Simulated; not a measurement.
# Cd16Te15Se: gaps at several levels of theory, part 3 of 4

How do gap and band edges of Cd16Te15Se move from rung to rung, and at what price?

DFT PBEsol, scalar-relativistic, plane waves, PAW. The steps go on from the part before. Steps at another level of theory say so in their titles or inputs.

## (4) Band edges over the whole zone

input.yaml reads:

```yaml
crystal:
  lattice:
    - [-6.4636480804, 6.4636480804, -6.4636480804]
    - [6.4636480804, 6.4636480804, 6.4636480804]
    - [6.4636480804, -6.4636480804, -6.4636480804]
  atoms:
    - { symbol: Cd, position: [0.25, 0.0120487355, 0.75] }
    - { symbol: Cd, position: [0.0120487355, 0.25, 0.75] }
    - { symbol: Cd, position: [0.5018867464, 0.0008087028, 0.5008087028] }
    - { symbol: Cd, position: [0.7510780436, 0.4991912972, 0.75] }
    - { symbol: Cd, position: [0.25, 0.25, 0.5120487355] }
    - { symbol: Cd, position: [0.4991912972, 0.7510780436, 0.75] }
    - { symbol: Cd, position: [0.0008087028, 0.5018867464, 0.5008087028] }
    - { symbol: Cd, position: [0.7489219564, -0.0018867464, 0.2489219564] }
    - { symbol: Cd, position: [0.4991912972, 0.25, 0.2510780436] }
    - { symbol: Cd, position: [0.7489219564, 0.7489219564, 0.4981132536] }
    - { symbol: Cd, position: [0.0008087028, 0.0008087028, 0.0018867464] }
    - { symbol: Cd, position: [0.25, 0.4991912972, 0.2510780436] }
    - { symbol: Cd, position: [-0.0018867464, 0.7489219564, 0.2489219564] }
    - { symbol: Cd, position: [0.7510780436, 0.25, -0.0008087028] }
    - { symbol: Cd, position: [0.4879512645, 0.4879512645, -0.0120487355] }
    - { symbol: Cd, position: [0.25, 0.7510780436, -0.0008087028] }
    - { symbol: Se, position: [0.25, 0.25, 0.75] }
    - { symbol: Te, position: [0.0015150696, 0.4977863944, 0.75] }
    - { symbol: Te, position: [0.4977863944, 0.25, 0.5015150696] }
    - { symbol: Te, position: [0.75, 0.75, 0.75] }
    - { symbol: Te, position: [0.25, 0.4977863944, 0.5015150696] }
    - { symbol: Te, position: [0.4977863944, 0.0015150696, 0.75] }
    - { symbol: Te, position: [0.0022136056, 0.7537286753, 0.5022136056] }
    - { symbol: Te, position: [0.75, 0.25, 0.25] }
    - { symbol: Te, position: [0.4984849304, 0.4984849304, 0.2462713247] }
    - { symbol: Te, position: [0.7537286753, 0.0022136056, 0.5022136056] }
    - { symbol: Te, position: [0.0015150696, 0.25, -0.0022136056] }
    - { symbol: Te, position: [0.25, 0.75, 0.25] }
    - { symbol: Te, position: [0.0022136056, 0.0022136056, 0.2537286753] }
    - { symbol: Te, position: [0.7462713247, 0.4984849304, -0.0015150696] }
    - { symbol: Te, position: [0.4984849304, 0.7462713247, -0.0015150696] }
    - { symbol: Te, position: [0.25, 0.0015150696, -0.0022136056] }
basis:
  ecutwfc: 420
kpoints:
  mp_grid: { grid: [4, 4, 4] }
  band_path: { path: [VBM, CBM], npoints: 2 }
hamiltonian:
  xc: pbesol
scf:
  occupations: { method: gaussian, width: 0.02 }
output:
  forces: true
  stress: true
  eigenvalues: true
```

Command:

```bash
$ dft run input.yaml --threads 8 --pin off --max-ram 22528MiB --backend cpu --events-out ev --progress --plain --runs-dir out
```

The log of the run (excerpt; [...] marks lines left out):

```text
Warning: RAYON_NUM_THREADS=8 ignored (pool sized by the plan → 8); use --threads N
[...]
Pseudopotentials: kind: paw
Pseudopotential: Cd, paw, valence charge 20, recommended cutoff 420 eV (normal), Cd.paw
Pseudopotential: Se, paw, valence charge 16, recommended cutoff 420 eV (normal), Se.paw
Pseudopotential: Te, paw, valence charge 16, recommended cutoff 420 eV (normal), Te.paw
Functional definition: PBEsol
[...]
Crystal: 32 atoms, lattice volume = 1080.172 Å³
[...]
  atom   5  Cd     0.00078500    -0.00078500    -0.00078500
  atom   6  Cd     0.00060604     0.00217158     0.00060604
  atom   7  Cd     0.00060604     0.00060604     0.00217158
  atom   8  Cd    -0.00060604    -0.00060604     0.00217158
[...]
--- Stress (GPa, compression-positive) ---
       -0.008911      -0.000000      -0.000000
        0.000000      -0.008911       0.000000
       -0.000000       0.000000      -0.008911
  P = ⅓ Tr σ = -0.0089 GPa (-0.089 kbar)
--- Band table (eV; the first three rows and the last of 8) ---
[...]
```

It took 23 min on 8 threads of AMD EPYC (Zen 3), shared host; peak memory 16 GiB.

## (5) The run at PBEsol

Changes to input.yaml since step 4:

```diff
@@ -42,3 +42,3 @@
   mp_grid: { grid: [4, 4, 4] }
-  band_path: { path: [VBM, CBM], npoints: 2 }
+  band_path: { path: [[0.0, 0.0, 0.0], [0.05, 0.0, 0.0]], npoints: 1 }
 hamiltonian:
@@ -47,2 +47,3 @@
   occupations: { method: gaussian, width: 0.02 }
+  n_extra_bands: 19
 output:
@@ -51 +52,5 @@
   eigenvalues: true
+  write_density: true
+  write_potential: true
+  elf: true
+  volumetric_format: npy
```

Command:

```bash
$ dft run input.yaml --threads 8 --pin off --max-ram 22528MiB --backend cpu --events-out ev --progress --plain --runs-dir out
```

The log of the run:

```text
Warning: RAYON_NUM_THREADS=8 ignored (pool sized by the plan → 8); use --threads N
scf.n_extra_bands = 19 over 288 filled bands (N_el = 576.0): the run solves 307 bands
Engine: dft, x86_64-unknown-linux-gnu
Pseudopotentials: kind: paw
Pseudopotential: Cd, paw, valence charge 20, recommended cutoff 420 eV (normal), Cd.paw
Pseudopotential: Se, paw, valence charge 16, recommended cutoff 420 eV (normal), Se.paw
Pseudopotential: Te, paw, valence charge 16, recommended cutoff 420 eV (normal), Te.paw
Functional definition: PBEsol
  exchange = pbesol_x
  correlation = pbesol_c
Crystal: 32 atoms, lattice volume = 1080.172 Å³
Basis set: ecut = 420 eV, 21097 PW (Γ), exchange–correlation on 150×150×150 points (8 copies of the dense FFT grid, shifted against one another)
Bands: 307, of which v1, the nominal top of the filled ones, is band 288 counted from 1 (287 counted from 0)
Symmetry: 24 space group operations
Space group: I-43m (ITA 217), of the structure as read, at distance tolerance 1.0e-4 Å
k-points: 8 of 64 (time reversal used)
Non-local potential: Cd, projectors of the file, l = 0: 3, l = 1: 2, l = 2: 2, l = 3: 1
Non-local potential: Se, projectors of the file, l = 0: 2, l = 1: 2, l = 2: 3, l = 3: 1
Non-local potential: Te, projectors of the file, l = 0: 2, l = 1: 2, l = 2: 2, l = 3: 2
PAW form: soft (Blöchl's): semilocal exchange-correlation on the pseudo side does not see the compensation charge
PAW frozen core: Cd, regenerated for the run's functional, and the local potential with it (the file was generated under x = pbe(κ = 0.804, μ = 0.2195149727645171), c = pbe(β = 0.06672455060314922))
PAW frozen core: Se, regenerated for the run's functional, and the local potential with it (the file was generated under x = pbe(κ = 0.804, μ = 0.2195149727645171), c = pbe(β = 0.06672455060314922))
PAW frozen core: Te, regenerated for the run's functional, and the local potential with it (the file was generated under x = pbe(κ = 0.804, μ = 0.2195149727645171), c = pbe(β = 0.06672455060314922))
PAW one-centre angular grid: Cd, 590 points (default); XC on 64 Gauss nodes
PAW one-centre angular grid: Se, 590 points (default); XC on 64 Gauss nodes
PAW one-centre angular grid: Te, 590 points (default); XC on 64 Gauss nodes
Initial density: superposition of atomic densities (neutral atoms: chi_scale 0, normalization atom), corrected by the library's trained network
Initial wavefunctions: pseudopotential atomic-orbital guess
Functional: x = pbesol(κ = 0.804, μ = 0.12345679012345678), c = pbesol(β = 0.046)
SCF iter   1: F=—  HF=-239904.561429 eV  |F-HF|=—  |Δ(HF+E_count)|=         —  Δρ=3.89e-3  dr2=2.21e-1  ethr=1.77e-3  ⟨swp⟩=6.0  Hψ=9172  notcnv=0  defer=3
preconditioner: auto → Resta (q_TF=auto, 2.457 Å⁻¹)  ε∞=5.2  [insulator: Δε(μ)=0.581 eV  Ē_g=9.316 eV  σ=0.020 eV  W_gap=1.00  n_scr=248 (ndim 8)  ℏωp=19.2 eV  f_vac=0.191  D(μ)=0.00/eV (n_scr^D=0)  ε∞_Penn≈5.2]
SCF iter   2: F=—  HF=-239904.506594 eV  |F-HF|=—  |Δ(HF+E_count)|=   5.48e-2  Δρ=1.66e-3  dr2=5.31e-2  ethr=3.84e-5  ⟨swp⟩=2.0  Hψ=4266  notcnv=0  defer=110
SCF iter   3: F=—  HF=-239904.498438 eV  |F-HF|=—  |Δ(HF+E_count)|=   8.16e-3  Δρ=4.41e-4  dr2=4.65e-3  ethr=9.21e-6  ⟨swp⟩=2.0  Hψ=3530  notcnv=0  defer=110
SCF iter   4: F=—  HF=-239904.500478 eV  |F-HF|=—  |Δ(HF+E_count)|=   2.04e-3  Δρ=1.65e-4  dr2=5.89e-4  ethr=8.07e-7  ⟨swp⟩=2.0  Hψ=4142  notcnv=0  defer=110
SCF iter   5: F=—  HF=-239904.501071 eV  |F-HF|=—  |Δ(HF+E_count)|=   5.93e-4  Δρ=7.06e-5  dr2=1.04e-4  ethr=1.02e-7  ⟨swp⟩=2.0  Hψ=4138  notcnv=0  defer=110
SCF iter   6: F=—  HF=-239904.501160 eV  |F-HF|=—  |Δ(HF+E_count)|=   8.88e-5  Δρ=2.57e-5  dr2=9.06e-6  ethr=1.81e-8  ⟨swp⟩=2.0  Hψ=4138  notcnv=0  defer=110
SCF iter   7: F=—  HF=-239904.501919 eV  |F-HF|=—  |Δ(HF+E_count)|=   7.59e-4  Δρ=1.03e-5  dr2=1.04e-6  ethr=1.57e-9  ⟨swp⟩=2.1  Hψ=4139  notcnv=0  defer=110
SCF iter   8: F=-239904.501922 eV  HF=-239904.501921 eV  |F-HF|=2.52e-7  |Δ(HF+E_count)|=   2.73e-6  Δρ=2.83e-6  dr2=9.51e-8  ethr=1.74e-11  ⟨swp⟩=11.6  Hψ=19198  notcnv=0
SCF 1 converged in 8 iterations: F = -239904.501922 eV  dr2 = 9.51e-8
NSCF: frozen V_eff on 2 k-points
SCF converged after 8 iterations
Free energy (F): -239904.501922 eV
Harris-Foulkes:  -239904.501921 eV  (|F-HF|=2.52e-7)
Internal energy: -239904.501922 eV  (E = F + TS)
E sigma→0 (E₀):  -239904.501922 eV
Fermi energy:    7.591444 eV
--- Per-component energies (eV) ---
  E_band       = -12819.761434
  E_kinetic    = 10909.250210
  E_local      = -87954.147619  (includes V_loc(G=0)·N_el)
  E_nonlocal   = -4624.086212
  E_hartree    = 44085.601820
  E_xc         = -4757.261108
  E_vxc        = -5192.479667  (∫ρ·V_xc dr)
  E_paw        = -134865.556641  (= ΣΔE_a)
  E_vpaw       = -14129.520694  (= ΣTr[D̂ρ^β])
  E_aug_tail   = -0.003349  (compensation charges beyond the density's cutoff)
  E_ewald      = -62710.401055
  E_core_change = 12.102034  (= ΣΔE_core)
  E_smearing   = -0.000000  (= −TS)
  E_closure    = -0.000000  (closes the sum)
  Σ components = -239904.501922   (vs F -239904.501922, Δ=0.00e0)
--- Forces (eV/Å), atoms counted from 1 ---
  atom   1  Cd     0.00078309     0.00078309     0.00078309
  atom   2  Cd    -0.00078309     0.00078309    -0.00078309
  atom   3  Cd    -0.00217267     0.00060532    -0.00060532
  atom   4  Cd    -0.00060532     0.00217267    -0.00060532
  atom   5  Cd     0.00078309    -0.00078309    -0.00078309
  atom   6  Cd     0.00060532     0.00217267     0.00060532
  atom   7  Cd     0.00060532     0.00060532     0.00217267
  atom   8  Cd    -0.00060532    -0.00060532     0.00217267
  atom   9  Cd     0.00060532    -0.00060532    -0.00217267
  atom  10  Cd    -0.00060532    -0.00217267     0.00060532
  atom  11  Cd     0.00060532    -0.00217267    -0.00060532
  atom  12  Cd     0.00217267    -0.00060532    -0.00060532
  atom  13  Cd    -0.00217267    -0.00060532     0.00060532
  atom  14  Cd    -0.00060532     0.00060532    -0.00217267
  atom  15  Cd    -0.00078309    -0.00078309     0.00078309
  atom  16  Cd     0.00217267     0.00060532     0.00060532
  atom  17  Se    -0.00000000     0.00000000    -0.00000000
  atom  18  Te    -0.00183085     0.00036752    -0.00183085
  atom  19  Te     0.00183085    -0.00183085    -0.00036752
  atom  20  Te    -0.00000000     0.00000000     0.00000000
  atom  21  Te     0.00036752    -0.00183085    -0.00183085
  atom  22  Te     0.00183085     0.00036752     0.00183085
  atom  23  Te     0.00183085     0.00183085     0.00036752
  atom  24  Te    -0.00000000     0.00000000     0.00000000
  atom  25  Te    -0.00183085    -0.00036752     0.00183085
  atom  26  Te    -0.00036752     0.00183085    -0.00183085
  atom  27  Te    -0.00183085     0.00183085    -0.00036752
  atom  28  Te    -0.00000000     0.00000000    -0.00000000
  atom  29  Te     0.00183085    -0.00036752    -0.00183085
  atom  30  Te    -0.00036752    -0.00183085     0.00183085
  atom  31  Te    -0.00183085    -0.00183085     0.00036752
  atom  32  Te     0.00036752     0.00183085     0.00183085
  max |Σ_I F_I| component: 1.15e-16 eV/Å
--- Stress (GPa, compression-positive) ---
       -0.008912      -0.000000       0.000000
       -0.000000      -0.008912       0.000000
       -0.000000       0.000000      -0.008912
  P = ⅓ Tr σ = -0.0089 GPa (-0.089 kbar)
--- Band table (eV; the first three rows and the last of 8) ---
  k-point 0: bands = ["-94.6770", "-94.6770", "-94.6770", "-94.6770", "-94.6683", "-94.6683", "-94.6683", "-94.6683", "-94.6683", "-94.6683", "-94.6683", "-94.6683", "-94.6683", "-94.6683", "-94.6683", "-94.6683", "-55.7762", "-55.7762", "-55.7762", "-55.7762", "-55.7762", "-55.7761", "-55.7761", "-55.7761", "-55.7623", "-55.7623", "-55.7623", "-55.7623", "-55.7623", "-55.7623", "-55.7622", "-55.7622", "-55.7622", "-55.7622", "-55.7622", "-55.7622", "-55.7616", "-55.7615", "-55.7615", "-55.7615", "-55.7610", "-55.7610", "-55.7610", "-55.7610", "-55.7610", "-55.7610", "-55.7610", "-55.7610", "-55.7610", "-55.7610", "-55.7610", "-55.7609", "-55.7599", "-55.7599", "-55.7599", "-55.7599", "-55.7599", "-55.7599", "-55.7599", "-55.7599", "-55.7599", "-55.7599", "-55.7599", "-55.7599", "-39.8641", "-39.8641", "-39.8641", "-39.8611", "-39.8611", "-28.6765", "-28.6765", "-28.6765", "-28.6764", "-28.6764", "-28.6764", "-28.6764", "-28.6764", "-28.6764", "-28.6762", "-28.6762", "-28.6762", "-28.6739", "-28.6739", "-28.6739", "-28.6738", "-28.6736", "-28.6736", "-28.6736", "-28.6735", "-28.6735", "-28.6734", "-28.6734", "-28.6734", "-28.6722", "-28.6722", "-28.6722", "-28.6698", "-28.6698", "-28.6698", "-28.6697", "-28.6697", "-28.6696", "-28.6696", "-28.6696", "-28.6694", "-28.6693", "-28.6693", "-28.6693", "-28.6687", "-28.6687", "-28.6687", "-28.6687", "-28.6687", "-28.6687", "-28.6674", "-28.6674", "-28.6672", "-28.6672", "-28.6672", "-28.6672", "-28.6672", "-28.6672", "-28.6671", "-28.6671", "-28.6671", "-28.6668", "-28.6640", "-28.6640", "-28.6640", "-28.6617", "-28.6615", "-28.6615", "-28.6615", "-28.6615", "-28.6615", "-28.6615", "-28.6615", "-28.6615", "-28.6615", "-28.6614", "-28.6614", "-28.6595", "-28.6595", "-28.6595", "-5.2884", "-3.8702", "-3.5024", "-3.5024", "-3.5024", "-3.4985", "-3.4985", "-3.4985", "-3.4956", "-3.4956", "-3.4956", "-3.4830", "-3.4830", "-3.3838", "-3.3699", "-3.3699", "-0.9404", "-0.9404", "-0.9404", "-0.8709", "-0.8709", "-0.8709", "-0.8649", "-0.8649", "-0.8568", "-0.8568", "-0.8568", "-0.8560", "-0.8521", "-0.8521", "-0.8521", "-0.8485", "-0.8485", "-0.8485", "-0.8475", "-0.8475", "-0.8475", "-0.8468", "-0.8457", "-0.8457", "-0.8453", "-0.8453", "-0.8453", "-0.7790", "-0.7790", "-0.7790", "-0.7693", "-0.7693", "-0.7693", "-0.7634", "-0.7634", "-0.7634", "-0.6838", "-0.6838", "-0.6838", "-0.6836", "-0.6836", "-0.6793", "-0.6793", "-0.6793", "-0.6768", "-0.6768", "-0.6768", "-0.6764", "-0.6758", "-0.6758", "-0.6741", "-0.6741", "-0.6741", "-0.6735", "-0.6735", "-0.6735", "-0.6723", "-0.6717", "-0.6717", "-0.6717", "-0.6670", "-0.6670", "-0.6363", "-0.6363", "-0.6363", "-0.4517", "-0.4195", "-0.4195", "-0.4195", "-0.4049", "-0.4049", "-0.4038", "-0.4038", "-0.4038", "-0.3947", "-0.3947", "-0.3947", "-0.2164", "-0.1912", "-0.1912", "2.9671", "2.9671", "2.9671", "3.4243", "3.5213", "3.5213", "3.5213", "3.5687", "3.5687", "3.5687", "3.5760", "3.5760", "3.5892", "3.5892", "3.5892", "5.0143", "5.0143", "5.0143", "5.1354", "5.1419", "5.1419", "5.1419", "5.1493", "5.1493", "5.1493", "5.1805", "5.1805", "5.3937", "5.3937", "5.3937", "5.4377", "5.4377", "5.4377", "6.3481", "6.3481", "6.3481", "6.4842", "6.4842", "6.5102", "6.5102", "6.5102", "6.5373", "6.5386", "6.5386", "6.5386", "7.2860", "7.2860", "7.2860", "7.8962", "9.7973", "9.7980", "9.7980", "9.9430", "9.9430", "9.9430", "10.1846", "10.3641", "10.3641", "10.3641", "10.3974", "10.3974", "10.4368", "10.4368", "10.4368", "10.4460", "10.4460", "10.4460"]
[... 3 lines left out ...]
```

Wall time 4.4 min (8 threads of AMD EPYC (Zen 3), shared host); peak memory 9.5 GiB.

Levels at named points, in eV from the top of the last band filled by count:

| point | band 286 | band 287 | band 288 | band 289 | band 290 | band 291 |
| --- | --- | --- | --- | --- | --- | --- |
| Γ | 0.00 | 0.00 | 0.00 | 0.61 | 2.51 | 2.51 |
| near G | -0.08 | -0.01 | 0.00 | 0.69 | 2.52 | 2.52 |

(Part 3 of 4 ends here.)
